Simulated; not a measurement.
# LiAl3I (element-swapped structure): how the settings move a single-point run, part 2 of 3

Aim: see which settings change the result for LiAl3I (element-swapped structure), by how much, and at what cost.

Reference level DFT PBE, plane waves, PAW, scalar-relativistic, no spin polarisation.

### 5 Variant: xc revpbe

Contents of input.yaml:

```yaml
crystal:
  lattice:
    - [5.996629, 0.0, 0.0]
    - [-2.998314, 5.193236, 0.0]
    - [0.0, 0.0, 5.659469]
  atoms:
    - { symbol: Al, position: [0.3425, 0.094, 0.9152] }
    - { symbol: Al, position: [0.2485, 0.3425, 0.4152] }
    - { symbol: Al, position: [0.906, 0.2485, 0.9152] }
    - { symbol: Al, position: [0.6575, 0.906, 0.4152] }
    - { symbol: Al, position: [0.7515, 0.6575, 0.9152] }
    - { symbol: Al, position: [0.094, 0.7515, 0.4152] }
    - { symbol: Li, position: [0.0, 0.0, 0.661] }
    - { symbol: Li, position: [0.0, 0.0, 0.161] }
    - { symbol: I, position: [0.3333, 0.6667, 0.25] }
    - { symbol: I, position: [0.6666, 0.3333, 0.75] }
  symmetry: { tolerance: 0.0003 }
kpoints:
  mp_grid: { grid: [4, 4, 3], shift: [0, 0, 0] }
magnetization:
  spin_polarized: false
scf:
  occupations: { method: fermi_dirac }
hamiltonian:
  pseudopotentials: { kind: paw }
  xc: revpbe
basis:
  ecutwfc: 420
output:
  forces: true
  stress: true
  eigenvalues: true
```

Run with:

```sh
> dft run input.yaml --threads 1 --pin off --max-ram 2560MiB --backend cpu --events-out ev --progress --plain --runs-dir out
```

Log:

```text
Warning: the atoms were moved onto the symmetric positions of the space group found under crystal.symmetry.tolerance 3.0e-4 (fractional; no operation is sought that the atoms, as they stand in a round, miss by more than twice it, and no atom is moved by as much as it), and the run uses the moved positions. Before a round's move an operation carried an atom to 5.40e-4 Å from where it should land, the largest such distance. Atom 8 (counting from 0) moved farthest, by 3.46e-4 Å; the longest move in fractions of the cell, of whichever atom, is 0.24 of the tolerance, in 1 round. To run the atoms as typed, lower crystal.symmetry.tolerance until the operations that they miss are no longer found, or set crystal.symmetry.detect: false (a key that needs symmetry detection or time reversal refuses this as the deck is read). The positions used, in the order of the run's atom list: position: [0.3425000000000001, 0.094, 0.9152]; position: [0.24850000000000008, 0.3425, 0.4152]; position: [0.906, 0.2485, 0.9152]; position: [0.6575000000000001, 0.906, 0.4152]; position: [0.7515000000000001, 0.6575, 0.9152]; position: [0.09400000000000003, 0.7515, 0.4152]; position: [5.1811311317651043e-17, 0.0, 0.661]; position: [5.1811311317651043e-17, 0.0, 0.161]; position: [0.3333333333333334, 0.6666666666666666, 0.25]; position: [0.6666666666666667, 0.3333333333333333, 0.75]; The lattice was moved too: crystal.lattice misses the space group found at crystal.symmetry.tolerance 3.0e-4 in a digit that the deck types, which is why this is a warning: making the lattice exact moves one of its numbers by a whole unit of that number's last typed decimal, or more. The operation that it misses by the most changes a squared length by the fraction 9.98e-7. The run uses the lattice that is a stretch of the typed one, with no rotation, onto the one that keeps every operation to a double's rounding (on a very oblique basis the stretch itself rounds by more); the deck's lattice vector that moved farthest moved by 1.73e-6 Å. To run the lattice as typed, set crystal.symmetry.tolerance under 9.97e-7, the least fraction by which an operation that the lattice misses changes a squared length (the same key also sets how far an atom may lie from its image, so lowering it can lose operations that the atoms keep only within it), or set crystal.symmetry.detect: false, as for the atoms. crystal.lattice made exact, in Å and degrees: [[5.996630702565504, -2.8867513457473874e-7, 0.0], [-2.998315101282752, 5.1932346698730205, 0.0], [0.0, 0.0, 5.659469]]. Pasted over the deck's crystal.lattice, beside positions in fractional coordinates, it runs the same cell (given as lengths and angles, that cell in the form's own orientation, a rigid turn of the misfit's size from the one run here, for which a checkpoint.post_process_only pass over this run's state can be refused: where this run relaxes nothing, give such a pass this deck's own crystal.lattice, as typed; behind a relaxation, as crystal.lattice, the state's own cell, identity.cell in its checkpoint.json), and a matrix so pasted ends this notice, except on a very skew basis of the lattice, where the rounding of the pasted numbers themselves can read as a misfit: the cell is then moved again, and that move is told again. The lattice as run is in this notice's lattice.as_run_ang field (Run.prep()["deck_notices"] in Python, the deck_notice line of an events file, deck_notices of dft run --dry-run=json, or deck_notices in record.json in the deck's checkpoint.write directory).
Warning: RAYON_NUM_THREADS=1 ignored (pool sized by the plan → 1); use --threads N
Engine: dft, x86_64-unknown-linux-gnu
Pseudopotentials: kind: paw
Pseudopotential: Al, paw, valence charge 3, recommended cutoff 420 eV (normal), Al.paw
Pseudopotential: Li, paw, valence charge 3, recommended cutoff 420 eV (normal), Li.paw
Pseudopotential: I, paw, valence charge 17, recommended cutoff 420 eV (normal), I.paw
Functional definition: revPBE
  parameter kappa = 1.245
  parameter beta = 0.06672455060314922
  exchange = pbe_x(kappa = kappa, mu = beta*pi^2/3)
  correlation = pbe_c(beta = beta)
Crystal: 10 atoms, lattice volume = 176.247 Å³
Basis set: ecut = 420 eV, 3457 PW (Γ), exchange–correlation on 90×90×80 points (8 copies of the dense FFT grid, shifted against one another)
Bands: 39, of which v1, the nominal top of the filled ones, is band 29 counted from 1 (28 counted from 0)
Symmetry: 6 space group operations
Space group: P63 (ITA 173), of the structure as read, at distance tolerance 1.7e-3 Å
k-points: 8 of 48 (time reversal used)
Non-local potential: Al, projectors of the file, l = 0: 2, l = 1: 2, l = 2: 1
Non-local potential: Li, projectors of the file, l = 0: 3, l = 1: 2, l = 2: 1
Non-local potential: I, projectors of the file, l = 0: 2, l = 1: 2, l = 2: 2, l = 3: 2
PAW form: soft (Blöchl's): semilocal exchange-correlation on the pseudo side does not see the compensation charge
PAW frozen core: Al, regenerated for the run's functional, and the local potential with it (the file was generated under x = pbe(κ = 0.804, μ = 0.2195149727645171), c = pbe(β = 0.06672455060314922))
PAW frozen core: I, regenerated for the run's functional, and the local potential with it (the file was generated under x = pbe(κ = 0.804, μ = 0.2195149727645171), c = pbe(β = 0.06672455060314922))
PAW one-centre angular grid: Al, 110 points (default); XC on 64 Gauss nodes
PAW one-centre angular grid: Li, 110 points (default); XC on 64 Gauss nodes
PAW one-centre angular grid: I, 590 points (default); XC on 64 Gauss nodes
Initial density: superposition of atomic densities (neutral atoms: chi_scale 0, normalization atom), corrected by the library's trained network
Initial wavefunctions: pseudopotential atomic-orbital guess
Functional: x = revpbe(κ = 1.245, μ = 0.2195149727645171), c = pbe(β = 0.06672455060314922)
SCF iter   1: F=—  HF=-18654.459081 eV  |F-HF|=—  |Δ(HF+E_count)|=         —  Δρ=5.07e-3  dr2=9.24e-2  ethr=1.77e-3  ⟨swp⟩=11.2  Hψ=1880  notcnv=0  defer=2
preconditioner: auto → Kerker (q_TF=auto, 2.267 Å⁻¹)  [metal: Δε(μ)=0.087 eV  Ē_g=7.267 eV  σ=0.100 eV  W_gap=0.21  n_scr=28 (ndim 8)  ℏωp=15.3 eV  f_vac=0.000  D(μ)=5.36/eV (n_scr^D=28)]
SCF iter   2: F=—  HF=-18654.456230 eV  |F-HF|=—  |Δ(HF+E_count)|=   2.85e-3  Δρ=3.27e-3  dr2=4.29e-2  ethr=1.59e-4  ⟨swp⟩=1.5  Hψ=397  notcnv=0  defer=2
SCF iter   3: F=—  HF=-18654.449728 eV  |F-HF|=—  |Δ(HF+E_count)|=   6.50e-3  Δρ=5.65e-4  dr2=7.38e-4  ethr=7.40e-5  ⟨swp⟩=2.0  Hψ=428  notcnv=0  defer=2
SCF iter   4: F=—  HF=-18654.449820 eV  |F-HF|=—  |Δ(HF+E_count)|=   9.25e-5  Δρ=2.70e-4  dr2=1.66e-4  ethr=1.27e-6  ⟨swp⟩=2.4  Hψ=457  notcnv=0  defer=2
SCF iter   5: F=—  HF=-18654.449819 eV  |F-HF|=—  |Δ(HF+E_count)|=   1.28e-6  Δρ=4.61e-5  dr2=6.12e-6  ethr=2.86e-7  ⟨swp⟩=2.8  Hψ=487  notcnv=0  defer=2
SCF iter   6: F=—  HF=-18654.449854 eV  |F-HF|=—  |Δ(HF+E_count)|=   3.49e-5  Δρ=1.42e-5  dr2=9.37e-7  ethr=1.06e-8  ⟨swp⟩=2.9  Hψ=667  notcnv=0  defer=4
SCF iter   7: F=—  HF=-18654.449854 eV  |F-HF|=—  |Δ(HF+E_count)|=   9.36e-8  Δρ=5.99e-6  dr2=1.09e-7  ethr=1.62e-9  ⟨swp⟩=2.2  Hψ=406  notcnv=0  defer=4
SCF iter   8: F=-18654.449854 eV  HF=-18654.449854 eV  |F-HF|=2.79e-9  |Δ(HF+E_count)|=   2.00e-8  Δρ=2.34e-6  dr2=1.66e-8  ethr=1.72e-10  ⟨swp⟩=9.9  Hψ=1388  notcnv=0
SCF 1 converged in 8 iterations: F = -18654.449854 eV  dr2 = 1.66e-8
SCF converged after 8 iterations
Free energy (F): -18654.449854 eV
Harris-Foulkes:  -18654.449854 eV  (|F-HF|=2.79e-9)
Internal energy: -18654.276234 eV  (E = F + TS)
E sigma→0 (E₀):  -18654.363044 eV
Entropy (-TS):   -0.173619 eV (-17.362 meV/atom)
Fermi energy:    9.053637 eV
--- Per-component energies (eV) ---
  E_band       = -853.181032
  E_kinetic    = 609.373446
  E_local      = -4918.268885  (includes V_loc(G=0)·N_el)
  E_nonlocal   = -169.578909
  E_hartree    = 2490.988454
  E_xc         = -532.506214
  E_vxc        = -478.440243  (∫ρ·V_xc dr)
  E_paw        = -12508.377113  (= ΣΔE_a)
  E_vpaw       = -878.239165  (= ΣTr[D̂ρ^β])
  E_aug_tail   = -0.000017  (compensation charges beyond the density's cutoff)
  E_ewald      = -3625.733327
  E_core_change = -0.173670  (= ΣΔE_core)
  E_smearing   = -0.173619  (= −TS)
  E_closure    = 0.000000  (closes the sum)
  Σ components = -18654.449854   (vs F -18654.449854, Δ=0.00e0)
--- Forces (eV/Å), atoms counted from 1 ---
  atom   1  Al    -9.48272215    -9.81758006     7.49123237
  atom   2  Al     3.76091266   -13.12106830     7.49123237
  atom   3  Al    13.24363481    -3.30348825     7.49123237
  atom   4  Al     9.48272215     9.81758006     7.49123237
  atom   5  Al    -3.76091266    13.12106830     7.49123237
  atom   6  Al   -13.24363481     3.30348825     7.49123237
  atom   7  Li     0.00000000     0.00000000    -0.13335856
  atom   8  Li     0.00000000    -0.00000000    -0.13335856
  atom   9  I      0.00000000     0.00000000   -22.34045743
  atom  10  I      0.00000000     0.00000000   -22.34045743
  max |Σ_I F_I| component: 2.38e-4 eV/Å
--- Stress (GPa, compression-positive) ---
       75.582564      -0.000003      -0.000000
        0.000003      75.582564       0.000000
       -0.000000      -0.000000      44.724950
  P = ⅓ Tr σ = 65.2967 GPa (652.967 kbar)
--- Band table (eV; the first three rows and the last of 8) ---
  k-point 0: bands = ["-39.7898", "-39.7898", "-39.7896", "-39.7896", "-39.6527", "-39.6527", "-39.6525", "-39.6525", "-39.6189", "-39.6188", "-36.5804", "-36.5610", "-9.4359", "-9.0728", "-0.2407", "-0.2407", "0.2666", "0.2666", "0.5373", "2.0441", "2.8647", "5.1177", "5.5809", "5.5809", "7.2492", "7.6599", "7.6599", "8.4656", "8.4656", "8.4850", "8.7473", "8.7473", "10.8788", "12.4512", "12.4512", "12.8142", "12.8142", "13.7716", "14.0851"]
  k-point 1: bands = ["-39.7898", "-39.7897", "-39.7896", "-39.7896", "-39.6527", "-39.6526", "-39.6526", "-39.6525", "-39.6189", "-39.6188", "-36.5755", "-36.5659", "-9.3443", "-9.1624", "-0.1252", "-0.0537", "0.1290", "0.2144", "0.6238", "1.2056", "3.7731", "4.7582", "5.3636", "5.5872", "6.0726", "6.3100", "8.1891", "9.3681", "9.4337", "9.4889", "10.3391", "10.8077", "11.4124", "11.5811", "11.6886", "12.2693", "13.0579", "13.1389", "13.4099"]
  k-point 2: bands = ["-39.7898", "-39.7898", "-39.7896", "-39.7896", "-39.6527", "-39.6527", "-39.6525", "-39.6525", "-39.6189", "-39.6188", "-36.5804", "-36.5610", "-9.3853", "-9.1140", "-0.5156", "-0.4619", "0.1400", "0.4583", "0.7253", "1.8793", "3.5607", "5.0716", "5.3282", "5.9714", "6.9331", "7.3556", "7.5180", "8.3473", "8.6906", "9.2361", "10.0226", "10.4965", "10.5468", "11.0412", "11.0818", "11.6397", "11.7834", "13.3912", "13.7830"]
  k-point 7: bands = ["-39.7898", "-39.7897", "-39.7897", "-39.7896", "-39.6527", "-39.6526", "-39.6526", "-39.6525", "-39.6189", "-39.6188", "-36.5755", "-36.5659", "-9.2688", "-9.2078", "-0.6240", "-0.4760", "-0.2678", "0.1242", "1.3030", "1.5843", "4.2270", "4.6272", "5.7438", "6.1237", "7.4233", "7.6190", "8.1939", "8.4535", "8.8713", "9.1056", "9.7600", "10.2095", "10.9388", "11.2846", "11.6669", "11.8055", "12.0762", "12.7250", "12.9745"]
```

It took 4.2 s on 1 thread of Intel Xeon Platinum 8488C (Sapphire Rapids), shared host; peak memory 0.52 GiB.

A change of functional puts the total energy on another scale; the pressure goes from 63.8 to 65.3 GPa and the largest force goes from 22.12 to 22.34 eV/Å. At this fixed cell a higher pressure means that this functional prefers a larger volume than the reference.

(Part 2 of 3 ends here.)
